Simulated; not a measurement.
# Hg2H3: what a guessed cell relaxes into

Where does this trial cell of Hg2H3 go when cell and atoms are let free?

Computed with an electronic-structure code (DFT PBE, scalar-relativistic, plane waves, PAW, unless a step's input says otherwise).

3 further runs of the same task are left out: 2 that didn't finish, 1 set aside as unsound or not needed.

### 1 The structure to begin with

Symmetry: Pm-3m, No. 221, cubic system. Conventional cell: a = 4.213 Å, b = 4.213 Å, c = 4.213 Å, α = 90.00°, β = 90.00°, γ = 90.00°. Hg (site symmetry m-3m) is surrounded by 12 H at 2.98 Å. Hg (site symmetry m-3m) has 6 H at 2.11 Å as nearest neighbours. Around H (site symmetry 4/mmm) lie 6 Hg at 2.11 to 2.98 Å.

As a file:

```
CELL_PARAMETERS angstrom
4.21301 0.00000 0.00000
0.00000 4.21301 0.00000
0.00000 0.00000 4.21301
ATOMIC_POSITIONS crystal
Hg 0.00000 0.00000 0.00000
Hg 0.50000 0.50000 0.50000
H 0.00000 0.50000 0.50000
H 0.50000 0.00000 0.50000
H 0.50000 0.50000 0.00000
```

Recipe of the guess: random cell by space group and Wyckoff sites (Pm-3m, No. 221). Its size is a rough estimate.

### 2 A first look at the guess

The input, input.yaml:

```yaml
crystal:
  lattice:
    - [4.21300999, 0.0, 0.0]
    - [0.0, 4.21300999, 0.0]
    - [0.0, 0.0, 4.21300999]
  atoms:
    - { symbol: Hg, position: [0.0, 0.0, 0.0] }
    - { symbol: Hg, position: [0.5, 0.5, 0.5] }
    - { symbol: H, position: [0.0, 0.5, 0.5] }
    - { symbol: H, position: [0.5, 0.0, 0.5] }
    - { symbol: H, position: [0.5, 0.5, 0.0] }
basis:
  ecutwfc: 420
kpoints:
  mp_grid: { grid: [4, 4, 4] }
hamiltonian:
  xc: pbe
scf:
  occupations: { method: gaussian, width: 0.1 }
  lower_state_search: "off"
output:
  forces: true
  stress: true
  eigenvalues: true
```

On the command line:

```
$ dft run input.yaml --threads 1 --pin off --max-ram 2048MiB --backend cpu --events-out ev --progress --plain --runs-dir out
```

Standard output, shortened:

```text
Warning: RAYON_NUM_THREADS=1 ignored (pool sized by the plan → 1); use --threads N
[...]
Pseudopotentials: kind: paw
Pseudopotential: Hg, paw, valence charge 20, recommended cutoff 420 eV (normal), Hg.paw
Pseudopotential: H, paw, valence charge 1, recommended cutoff 420 eV (normal), H.paw
Functional definition: PBE
[...]
Crystal: 5 atoms, lattice volume = 74.779 Å³
Basis set: ecut = 420 eV, 1419 PW (Γ), exchange–correlation on 60×60×60 points (8 copies of the dense FFT grid, shifted against one another)
Bands: 27, of which v1, the nominal top of the filled ones, is band 22 counted from 1 (21 counted from 0)
Symmetry: 48 space group operations
Space group: Pm-3m (ITA 221), of the structure as read, at distance tolerance 4.2e-5 Å
k-points: 10 of 64
[...]
SCF iter   1: F=—  HF=-27671.392650 eV  |F-HF|=—  |Δ(HF+E_count)|=         —  Δρ=6.88e-3  dr2=6.43e-2  ethr=1.77e-3  ⟨swp⟩=6.1  Hψ=1098  notcnv=0
[...]
SCF iter   7: F=-27671.370191 eV  HF=-27671.370191 eV  |F-HF|=1.60e-9  |Δ(HF+E_count)|=   3.04e-7  Δρ=6.20e-6  dr2=3.14e-8  ethr=2.33e-10  ⟨swp⟩=8.3  Hψ=1119  notcnv=0
[...]
SCF converged after 7 iterations
Free energy (F): -27671.370191 eV
[...]
E sigma→0 (E₀):  -27671.370007 eV
Entropy (-TS):   -0.000367 eV (-0.073 meV/atom)
Fermi energy:    7.564628 eV
[...]
--- Forces (eV/Å), atoms counted from 1 ---
  atom   1  Hg    -0.00000000     0.00000000     0.00000000
  atom   2  Hg     0.00000000    -0.00000000    -0.00000000
  atom   3  H      0.00000000    -0.00000000     0.00000000
  atom   4  H      0.00000000    -0.00000000     0.00000000
  atom   5  H      0.00000000    -0.00000000     0.00000000
[...]
--- Stress (GPa, compression-positive) ---
       -5.362296      -0.000000       0.000000
       -0.000000      -5.362296       0.000000
       -0.000000       0.000000      -5.362296
  P = ⅓ Tr σ = -5.3623 GPa (-53.623 kbar)
--- Band table (eV; the first three rows and the last of 10) ---
  k-point 0: bands = ["-106.8912", "-105.3723", "-55.3134", "-55.3134", "-55.3134", "-53.8333", "-53.8333", "-53.8333", "-0.1651", "0.2885", "0.2885", "1.4384", "1.4384", "1.4384", "2.6232", "2.6232", "2.8295", "2.8295", "2.8295", "7.6965", "9.1804", "9.1804", "10.9903", "10.9903", [...]
[...]
```

It took 0.84 s on 1 thread of AMD EPYC 7R13 (Zen 3), shared host; peak memory 0.35 GiB.

Read-out: pressure -5.4 GPa, largest force 0.00 eV/Å, gap on this mesh none (metal). A cheap, loose relaxation comes first.

### 3 Rough relaxation on the coarse mesh

Edit input.yaml of step 2 so:

```diff
@@ -24 +24,6 @@
   eigenvalues: true
+relax:
+  adjacent_minimum: "off"
+  f_tol: 0.04
+  max_steps: 70
+  cell: { stress_tol: 0.4 }
```

On the command line:

```
$ dft run input.yaml --threads 1 --pin off --max-ram 2048MiB --backend cpu --events-out ev --progress --plain --runs-dir out
```

Standard output:

```text
Warning: RAYON_NUM_THREADS=1 ignored (pool sized by the plan → 1); use --threads N
Engine: dft, x86_64-unknown-linux-gnu
[... 4 set-up lines as earlier in the session ...]
  parameter kappa = 0.804
  parameter beta = 0.06672455060314922
  exchange = pbe_x(kappa = kappa, mu = beta*pi^2/3)
  correlation = pbe_c(beta = beta)
Crystal: 5 atoms, lattice volume = 74.779 Å³
Basis set: ecut = 420 eV, 1419 PW (Γ), exchange–correlation on 60×60×60 points (8 copies of the dense FFT grid, shifted against one another)
Bands: 27, of which v1, the nominal top of the filled ones, is band 22 counted from 1 (21 counted from 0)
[... 2 set-up lines as earlier in the session ...]
k-points: 10 of 64
Non-local potential: Hg, projectors of the file, l = 0: 3, l = 1: 2, l = 2: 2, l = 3: 1
Non-local potential: H, projectors of the file, l = 0: 2, l = 1: 1
PAW form: soft (Blöchl's): semilocal exchange-correlation on the pseudo side does not see the compensation charge
PAW one-centre angular grid: Hg, 590 points (default); XC on 64 Gauss nodes
PAW one-centre angular grid: H, 110 points (default); XC on 64 Gauss nodes
Initial density: superposition of atomic densities (neutral atoms: chi_scale 0, normalization atom), corrected by the library's trained network
Initial wavefunctions: pseudopotential atomic-orbital guess
Functional: x = pbe(κ = 0.804, μ = 0.2195149727645171), c = pbe(β = 0.06672455060314922)
SCF iter   1: F=—  HF=-27671.392650 eV  |F-HF|=—  |Δ(HF+E_count)|=         —  Δρ=6.88e-3  dr2=6.43e-2  ethr=1.77e-3  ⟨swp⟩=6.1  Hψ=1098  notcnv=0
preconditioner: auto → Resta (q_TF=auto, 2.488 Å⁻¹)  ε∞=5.7  [insulator: Δε(μ)=0.283 eV  Ē_g=10.284 eV  σ=0.100 eV  W_gap=0.92  n_scr=18 (ndim 8)  ℏωp=22.3 eV  f_vac=0.004  D(μ)=0.16/eV (n_scr^D=0)  ε∞_Penn≈5.7]
SCF iter   2: F=—  HF=-27671.376433 eV  |F-HF|=—  |Δ(HF+E_count)|=   1.62e-2  Δρ=3.28e-3  dr2=1.73e-2  ethr=1.50e-4  ⟨swp⟩=1.0  Hψ=350  notcnv=0
SCF iter   3: F=—  HF=-27671.370229 eV  |F-HF|=—  |Δ(HF+E_count)|=   6.20e-3  Δρ=6.71e-4  dr2=6.22e-4  ethr=4.01e-5  ⟨swp⟩=1.9  Hψ=297  notcnv=0
SCF iter   4: F=—  HF=-27671.370163 eV  |F-HF|=—  |Δ(HF+E_count)|=   6.56e-5  Δρ=2.59e-4  dr2=4.78e-5  ethr=1.45e-6  ⟨swp⟩=2.3  Hψ=349  notcnv=0
SCF iter   5: F=—  HF=-27671.370189 eV  |F-HF|=—  |Δ(HF+E_count)|=   2.55e-5  Δρ=6.33e-5  dr2=2.87e-6  ethr=1.11e-7  ⟨swp⟩=2.1  Hψ=450  notcnv=0
SCF iter   6: F=—  HF=-27671.370190 eV  |F-HF|=—  |Δ(HF+E_count)|=   1.49e-6  Δρ=1.89e-5  dr2=2.25e-7  ethr=6.67e-9  ⟨swp⟩=2.0  Hψ=448  notcnv=0
SCF iter   7: F=-27671.370191 eV  HF=-27671.370191 eV  |F-HF|=1.60e-9  |Δ(HF+E_count)|=   3.04e-7  Δρ=6.20e-6  dr2=3.14e-8  ethr=2.33e-10  ⟨swp⟩=8.3  Hψ=1119  notcnv=0
SCF 1 converged in 7 iterations: F = -27671.370191 eV  dr2 = 3.14e-8
relax step   1: F+E_penalty+E_count = -27671.37019053 eV  Δ(F+E_penalty+E_count) = +0.000e0 eV  max|allowed force component| = 1.389e-29 eV/Å  Δτ_max = 0.0000 Å  P = -5.362 GPa  Ω = 74.779 Å³  (7 SCF iters, dr2 threshold 1.00e-7 eV, accepted)
Crystal: 5 atoms, lattice volume = 64.367 Å³
Basis set: ecut = 420 eV, 1237 PW (Γ), exchange–correlation on 60×60×60 points (8 copies of the dense FFT grid, shifted against one another)
Initial density: handed on by an earlier stage of this run
Initial wavefunctions: those handed on with the density
iter 1 solved again at ethr=1.50e-4 eV; its pass at ethr=3.10e-3 eV (dr2=6.43e-2 eV) is discarded
SCF iter   1: F=—  HF=-27671.585572 eV  |F-HF|=—  |Δ(HF+E_count)|=         —  Δρ=9.47e-3  dr2=6.82e-2  ethr=1.50e-4  ⟨swp⟩=1.0  Hψ=1376  notcnv=0
preconditioner: auto → Resta (q_TF=auto, 2.551 Å⁻¹)  ε∞=5.9  [insulator: Δε(μ)=0.648 eV  Ē_g=10.862 eV  σ=0.100 eV  W_gap=1.00  n_scr=18 (ndim 8)  ℏωp=24.0 eV  f_vac=0.000  D(μ)=0.00/eV (n_scr^D=0)  ε∞_Penn≈5.9]
SCF iter   2: F=—  HF=-27671.565604 eV  |F-HF|=—  |Δ(HF+E_count)|=   2.00e-2  Δρ=3.63e-3  dr2=9.64e-3  ethr=1.50e-4  ⟨swp⟩=2.0  Hψ=358  notcnv=0
SCF iter   3: F=—  HF=-27671.562682 eV  |F-HF|=—  |Δ(HF+E_count)|=   2.92e-3  Δρ=9.36e-4  dr2=4.52e-4  ethr=2.24e-5  ⟨swp⟩=1.9  Hψ=375  notcnv=0
SCF iter   4: F=—  HF=-27671.562691 eV  |F-HF|=—  |Δ(HF+E_count)|=   8.54e-6  Δρ=1.78e-4  dr2=1.04e-5  ethr=1.05e-6  ⟨swp⟩=2.2  Hψ=421  notcnv=0
SCF iter   5: F=—  HF=-27671.562701 eV  |F-HF|=—  |Δ(HF+E_count)|=   9.85e-6  Δρ=4.61e-5  dr2=9.37e-7  ethr=2.42e-8  ⟨swp⟩=2.1  Hψ=414  notcnv=0
SCF iter   6: F=-27671.562701 eV  HF=-27671.562701 eV  |F-HF|=7.65e-8  |Δ(HF+E_count)|=   7.56e-7  Δρ=1.17e-5  dr2=5.85e-8  ethr=1.16e-9  ⟨swp⟩=5.5  Hψ=1055  notcnv=0
SCF 2 converged in 6 iterations: F = -27671.562701 eV  dr2 = 5.85e-8
relax step   2: F+E_penalty+E_count = -27671.56270140 eV  Δ(F+E_penalty+E_count) = -1.925e-1 eV  max|allowed force component| = 2.038e-29 eV/Å  Δτ_max = 0.0000 Å  P = +0.610 GPa  Ω = 64.367 Å³  energy of the carried Pulay correction = +7.463e-3 eV  (6 SCF iters, dr2 threshold 5.00e-7 eV, accepted)
Crystal: 5 atoms, lattice volume = 65.294 Å³
Basis set: ecut = 420 eV, 1309 PW (Γ), exchange–correlation on 60×60×60 points (8 copies of the dense FFT grid, shifted against one another)
iter 1 solved again at ethr=1.57e-6 eV; its pass at ethr=3.10e-3 eV (dr2=6.77e-4 eV) is discarded
SCF iter   1: F=—  HF=-27671.563459 eV  |F-HF|=—  |Δ(HF+E_count)|=         —  Δρ=9.80e-4  dr2=7.45e-4  ethr=1.57e-6  ⟨swp⟩=2.0  Hψ=1344  notcnv=0
preconditioner: auto → Resta (q_TF=auto, 2.545 Å⁻¹)  ε∞=5.8  [insulator: Δε(μ)=0.579 eV  Ē_g=10.898 eV  σ=0.100 eV  W_gap=1.00  n_scr=18 (ndim 8)  ℏωp=23.9 eV  f_vac=0.000  D(μ)=0.00/eV (n_scr^D=0)  ε∞_Penn≈5.8]
SCF iter   2: F=—  HF=-27671.563242 eV  |F-HF|=—  |Δ(HF+E_count)|=   2.17e-4  Δρ=3.85e-4  dr2=1.09e-4  ethr=1.57e-6  ⟨swp⟩=2.0  Hψ=340  notcnv=0
SCF iter   3: F=—  HF=-27671.563199 eV  |F-HF|=—  |Δ(HF+E_count)|=   4.25e-5  Δρ=9.51e-5  dr2=4.78e-6  ethr=2.52e-7  ⟨swp⟩=2.0  Hψ=372  notcnv=0
SCF iter   4: F=-27671.563199 eV  HF=-27671.563199 eV  |F-HF|=9.45e-8  |Δ(HF+E_count)|=   5.62e-9  Δρ=1.92e-5  dr2=1.18e-7  ethr=1.16e-9  ⟨swp⟩=5.8  Hψ=1121  notcnv=0
SCF 3 converged in 4 iterations: F = -27671.563199 eV  dr2 = 1.18e-7
relax step   3: F+E_penalty+E_count = -27671.56319949 eV  Δ(F+E_penalty+E_count) = -4.981e-4 eV  max|allowed force component| = 1.805e-29 eV/Å  Δτ_max = 0.0000 Å  P = -0.181 GPa  Ω = 65.294 Å³  energy of the carried Pulay correction = +6.753e-3 eV  (4 SCF iters, dr2 threshold 5.00e-7 eV, accepted)
Basis set: ecut = 420 eV, 1309 PW (Γ), exchange–correlation on 54×54×54 points (8 copies of the dense FFT grid, shifted against one another)
Initial wavefunctions: pseudopotential atomic-orbital guess (no wavefunctions were taken with the density)
iter 1 solved again at ethr=4.19e-8 eV; its pass at ethr=3.10e-3 eV (dr2=1.80e-5 eV) is discarded
SCF iter   1: F=—  HF=-27671.557138 eV  |F-HF|=—  |Δ(HF+E_count)|=         —  Δρ=4.04e-4  dr2=1.58e-5  ethr=4.19e-8  ⟨swp⟩=3.1  Hψ=1808  notcnv=0
preconditioner: auto → Resta (q_TF=auto, 2.545 Å⁻¹)  ε∞=5.8  [insulator: Δε(μ)=0.582 eV  Ē_g=10.888 eV  σ=0.100 eV  W_gap=1.00  n_scr=18 (ndim 8)  ℏωp=23.9 eV  f_vac=0.000  D(μ)=0.00/eV (n_scr^D=0)  ε∞_Penn≈5.8]
SCF iter   2: F=—  HF=-27671.557169 eV  |F-HF|=—  |Δ(HF+E_count)|=   3.10e-5  Δρ=2.07e-4  dr2=3.78e-6  ethr=3.68e-8  ⟨swp⟩=2.7  Hψ=473  notcnv=0
SCF iter   3: F=—  HF=-27671.557194 eV  |F-HF|=—  |Δ(HF+E_count)|=   2.45e-5  Δρ=2.91e-5  dr2=8.12e-8  ethr=8.78e-9  ⟨swp⟩=2.1  Hψ=409  notcnv=0
SCF iter   4: F=-27671.557194 eV  HF=-27671.557194 eV  |F-HF|=2.57e-9  |Δ(HF+E_count)|=   2.74e-7  Δρ=1.89e-6  dr2=1.41e-9  ethr=7.44e-12  ⟨swp⟩=2.9  Hψ=1117  notcnv=0
SCF 4 converged in 4 iterations: F = -27671.557194 eV  dr2 = 1.41e-9
relax step   4: F+E_penalty+E_count = -27671.55719380 eV  Δ(F+E_penalty+E_count) = +6.006e-3 eV  max|allowed force component| = 6.031e-30 eV/Å  Δτ_max = 0.0000 Å  P = -0.213 GPa  Ω = 65.294 Å³  stress off target by 2.13e-1 GPa  SCF on the basis re-selected at this cell (its energy is not comparable with the rows above)  (4 SCF iters)
basis re-selected at this cell: Δ(F+E_penalty+E_count) = +6.006e-3 eV, ΔP = -0.032 GPa vs the last step (what re-selecting the basis moved, of the pressure what is left beyond the Pulay correction that the steps carried, after the strain that the cell walked since its last selection, with what the two solves' SCF thresholds leave and, on support functions, any second-order correction that the steps lacked; it is no measure of the basis error at this ecutwfc). The dense FFT grid was sized anew with the basis: this SCF ran on 27×27×27 points, the steps before it on 30×30×30, so part of this shift can come from that change (see relax.cell in the input reference). This SCF's stress stands 2.13e-1 GPa from its target on what of the cell is left free (relax.cell.stress_tol is 4.00e-1 GPa) and its largest allowed force component is 6.03e-30 eV/Å (relax.f_tol is 4.00e-2 eV/Å): within both
SCF converged after 4 iterations
Free energy (F): -27671.557194 eV
Harris-Foulkes:  -27671.557194 eV  (|F-HF|=2.57e-9)
Internal energy: -27671.557193 eV  (E = F + TS)
E sigma→0 (E₀):  -27671.557193 eV
Entropy (-TS):   -0.000001 eV (-0.000 meV/atom)
Fermi energy:    9.781614 eV
--- Per-component energies (eV) ---
  E_band       = -932.067717
  E_kinetic    = 1243.994253
  E_local      = -5787.830466  (includes V_loc(G=0)·N_el)
  E_nonlocal   = 148.076272
  E_hartree    = 2452.999792
  E_xc         = -466.206669
  E_vxc        = -557.409970  (∫ρ·V_xc dr)
  E_paw        = -19890.038101  (= ΣΔE_a)
  E_vpaw       = -884.894504  (= ΣTr[D̂ρ^β])
  E_aug_tail   = -0.001155  (compensation charges beyond the density's cutoff)
  E_ewald      = -5372.551118
  E_smearing   = -0.000001  (= −TS)
  E_closure    = 0.000000  (closes the sum)
  Σ components = -27671.557194   (vs F -27671.557194, Δ=0.00e0)
--- Forces (eV/Å), atoms counted from 1 ---
  atom   1  Hg    -0.00000000     0.00000000     0.00000000
  atom   2  Hg    -0.00000000    -0.00000000    -0.00000000
  atom   3  H     -0.00000000    -0.00000000    -0.00000000
  atom   4  H     -0.00000000    -0.00000000    -0.00000000
  atom   5  H      0.00000000     0.00000000     0.00000000
  max |Σ_I F_I| component: 6.74e-30 eV/Å
--- Stress (GPa, compression-positive) ---
       -0.213477      -0.000000       0.000000
       -0.000000      -0.213477      -0.000000
        0.000000      -0.000000      -0.213477
  P = ⅓ Tr σ = -0.2135 GPa (-2.135 kbar)
--- Band table (eV; the first three rows and the last of 10) ---
  k-point 0: bands = ["-105.1472", "-103.5016", "-53.5699", "-53.5699", "-53.5699", "-51.9645", "-51.9645", "-51.9645", "0.8183", "1.6561", "1.6561", "3.1575", "3.1575", "3.1575", "4.4393", "4.4393", "4.7318", "4.7318", "4.7318", "10.0526", "11.6640", "11.6640", "12.8726", "12.8726", "12.8726", "20.0227", "21.5342"]
  k-point 1: bands = ["-105.1472", "-103.5016", "-53.5704", "-53.5699", "-53.5699", "-51.9647", "-51.9644", "-51.9644", "1.2991", "1.7124", "2.0719", "3.1327", "3.1327", "3.1978", "4.3907", "4.5009", "4.6028", "4.6028", "4.6868", "7.5584", "10.5805", "11.6256", "13.7838", "13.7838", "16.3126", "17.2287", "19.4556"]
  k-point 2: bands = ["-105.1471", "-103.5016", "-53.5708", "-53.5698", "-53.5698", "-51.9650", "-51.9644", "-51.9644", "1.6617", "1.7715", "3.1084", "3.1084", "3.2406", "3.7175", "3.9391", "4.3392", "4.4820", "4.4820", "4.6392", "5.2419", "10.4101", "11.5856", "15.5231", "15.7248", "15.7248", "16.7445", "16.7445"]
  k-point 9: bands = ["-105.1471", "-103.5016", "-53.5708", "-53.5708", "-53.5708", "-51.9650", "-51.9650", "-51.9650", "2.9397", "2.9397", "2.9397", "3.1148", "3.1148", "3.8629", "3.8629", "3.8629", "4.7812", "4.7812", "7.3715", "7.3715", "7.3715", "7.4999", "9.0318", "12.8246", "12.8246", "12.8246", "23.2594"]
--- Relaxed structure (3 steps of the walk, 3 accepted, 1 SCFs on fresh bases) ---
  F+E_penalty+E_count = -27671.55719380 eV   max|allowed force component| = 6.031e-30 eV/Å   (the final SCF, on the basis selected at the relaxed cell)
  cell:  # Å, volume = 65.2941 Å³
    - [4.026780989236736, 2.565900415490911e-33, 2.8246972517679458e-33]
    - [3.336272393245805e-33, 4.026780989236736, 0.0]
    - [2.5679065925163142e-33, 0.0, 4.026780989236736]
  atoms:
    - { symbol: Hg, position: [2.109504663798703e-35, -2.961877880100116e-35, 3.047591387881226e-36] }
    - { symbol: Hg, position: [0.5, 0.5, 0.5] }
    - { symbol: H, position: [-1.961886955949091e-35, 0.5, 0.5] }
    - { symbol: H, position: [0.5, 4.6666243126626244e-36, 0.5] }
    - { symbol: H, position: [0.5, 0.5, -1.714270155683201e-36] }
```

It took 3.2 s on 1 thread of AMD EPYC 7R13 (Zen 3), shared host; peak memory 0.37 GiB.

Step by step:

```
step  E - E(step 1) (eV/cell)  largest force component (eV/Å)  pressure (GPa)  volume (Å³)
   1                   0.0000                          0.0000           -5.36        74.78
   2                  -0.1925                          0.0000            0.61        64.37
   3                  -0.1930                          0.0000           -0.18        65.29
   4                  -0.1870                          0.0000           -0.21        65.29
```

Step 1 is the start. Step 4 repeats the geometry before it on a plane-wave basis chosen anew for that cell, so its energy need not be comparable with the rows above.

|  | before | after | change |
| --- | --- | --- | --- |
| a (Å) | 4.213 | 4.027 | -4.4 % |
| b (Å) | 4.213 | 4.027 | -4.4 % |
| c (Å) | 4.213 | 4.027 | -4.4 % |
| volume (Å³/atom) | 14.96 | 13.06 | -12.7 % |
| shortest distance (Å) | 2.107 | 2.013 | -4.4 % |
| space group (0.01 Å) | Pm-3m | Pm-3m | same |

The run keeps the 48 symmetry operations of the start, so it could not have lowered the symmetry.

[end of part 1 of 2]
